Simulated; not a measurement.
**TaVH4: a trial structure relaxed**

Aim: relax TaVH4 from this start, zircon type (I4_1/amd, No. 141), and see where it ends.

Computed with an electronic-structure code (DFT PBE, scalar-relativistic, plane waves, PAW, unless a step's input says otherwise).

### 1 The starting structure

The structure is tetragonal, space group I4_1/amd (No. 141). The conventional cell has a = 5.848 Å, b = 5.848 Å, c = 5.296 Å, α = 90.00°, β = 90.00°, γ = 90.00°. Ta (site symmetry -4m2) has 8 H at 1.88 to 2.01 Å in its first shell of neighbours. V (site symmetry -4m2) has 4 H at 1.44 Å in its first shell of neighbours. Around H (site symmetry m) lie 1 V at 1.44 Å and 2 Ta at 1.88 to 2.01 Å.

Structure file:

```
CELL_PARAMETERS angstrom
-2.92414 2.92414 2.64801
2.92414 -2.92414 2.64801
2.92414 2.92414 -2.64801
ATOMIC_POSITIONS crystal
Ta 0.75000 0.25000 0.50000
Ta 0.00000 0.00000 0.00000
V 0.25000 0.75000 0.50000
V 0.50000 0.50000 0.00000
H 0.13680 0.32110 0.81570
H 0.07110 0.75540 0.68430
H 0.50540 0.32110 0.18430
H 0.07110 0.38680 0.31570
H 0.61320 0.92890 0.68430
H 0.67890 0.86320 0.18430
H 0.24460 0.92890 0.31570
H 0.67890 0.49460 0.81570
```

### 2 Probe: one point at the start

The input, input.yaml:

```yaml
crystal:
  lattice:
    - [-2.9241373663, 2.9241373663, 2.6480115995]
    - [2.9241373663, -2.9241373663, 2.6480115995]
    - [2.9241373663, 2.9241373663, -2.6480115995]
  atoms:
    - { symbol: Ta, position: [0.75, 0.25, 0.5] }
    - { symbol: Ta, position: [0.0, 0.0, 0.0] }
    - { symbol: V, position: [0.25, 0.75, 0.5], spin: 2.0 }
    - { symbol: V, position: [0.5, 0.5, 0.0], spin: 2.0 }
    - { symbol: H, position: [0.1368, 0.3211, 0.8157] }
    - { symbol: H, position: [0.0711, 0.7554, 0.6843] }
    - { symbol: H, position: [0.5054, 0.3211, 0.1843] }
    - { symbol: H, position: [0.0711, 0.3868, 0.3157] }
    - { symbol: H, position: [0.6132, 0.9289, 0.6843] }
    - { symbol: H, position: [0.6789, 0.8632, 0.1843] }
    - { symbol: H, position: [0.2446, 0.9289, 0.3157] }
    - { symbol: H, position: [0.6789, 0.4946, 0.8157] }
basis:
  ecutwfc: 420
kpoints:
  mp_grid: { grid: [6, 6, 6] }
hamiltonian:
  xc: pbe
scf:
  occupations: { method: gaussian, width: 0.1 }
  lower_state_search: "off"
output:
  forces: true
  stress: true
  eigenvalues: true
  populations: true
magnetization:
  spin_polarized: true
```

Launch:

```console
dft run input.yaml --threads 1 --pin off --max-ram 2560MiB --backend cpu --events-out ev --progress --plain --runs-dir out
```

The program printed, cut to the lines that bear on the results:

```text
Warning: RAYON_NUM_THREADS=1 ignored (pool sized by the plan → 1); use --threads N
[...]
Pseudopotentials: kind: paw
Pseudopotential: Ta, paw, valence charge 13, recommended cutoff 420 eV (normal), Ta.paw
Pseudopotential: V, paw, valence charge 13, recommended cutoff 420 eV (normal), V.paw
Pseudopotential: H, paw, valence charge 1, recommended cutoff 420 eV (normal), H.paw
Functional definition: PBE
[...]
Crystal: 12 atoms, lattice volume = 90.568 Å³
Basis set: ecut = 420 eV, 1761 PW (Γ), exchange–correlation on 72×72×72 points (8 copies of the dense FFT grid, shifted against one another)
Bands: 44, of which v1, the nominal top of the filled ones, is band 30 counted from 1 (29 counted from 0)
Symmetry: 16 space group operations
Space group: I41/amd (ITA 141), of the structure as read, at distance tolerance 4.5e-5 Å
[...]
WARN: the starting moments were not kept: the SCF closed with an absolute magnetisation of 3.0e-5 μB, where they sum to 4 μB in size (2 sites). That is at most 0.1 of that sum. Measured as dr2_m measures the in/out step, that magnetisation stands 1.8e-10 eV from none, at or under the [...]
  atom   6  H      3.07397331    -0.00000000    -3.25001242
  atom   7  H     -0.00000000     3.07397331    -3.25001242
  atom   8  H     -3.07397331     0.00000000    -3.25001242
[...]
--- Stress (GPa, compression-positive) ---
       17.620564       0.000000       0.000000
        0.000000      17.620564      -0.000000
        0.000000      -0.000000      52.997933
  P = ⅓ Tr σ = 29.4130 GPa (294.130 kbar)
--- Band table (eV; the first three rows and the last of 60) ---
[...]
--- Löwdin populations: 12 sites ---
  site symbol       q [e]    m [muB]
     0     Ta     12.5291    -0.0000
     1     Ta     12.5291    -0.0000
     2      V     12.6152     0.0000
     3      V     12.6152     0.0000
     4      H      1.1589    -0.0000
     5      H      1.1589    -0.0000
     6      H      1.1589    -0.0000
     7      H      1.1589    -0.0000
     8      H      1.1589    -0.0000
     9      H      1.1589    -0.0000
    10      H      1.1589    -0.0000
    11      H      1.1589    -0.0000
  spilling = 0.007341 (of n_electrons = 60.000000)
```

Wall time 37 s (1 thread of Arm Neoverse V1, shared host); peak memory 0.48 GiB.

Site by site:

| atom | Löwdin electrons |
| --- | --- |
| Ta1 | 12.53 |
| Ta2 | 12.53 |
| V3 | 12.62 |
| V4 | 12.62 |
| H5 | 1.16 |
| H6 | 1.16 |
| H7 | 1.16 |
| H8 | 1.16 |
| H9 | 1.16 |
| H10 | 1.16 |
| H11 | 1.16 |
| H12 | 1.16 |

The Löwdin counts miss 0.44 of the 60 electrons, which the atomic orbitals do not span, so they are no charges.

Read-out: pressure 29.4 GPa, largest force 4.47 eV/Å, gap on this mesh none (metal). Stress or forces are large, so a loose relaxation on a coarse mesh comes first.

[end of part 1 of 4]
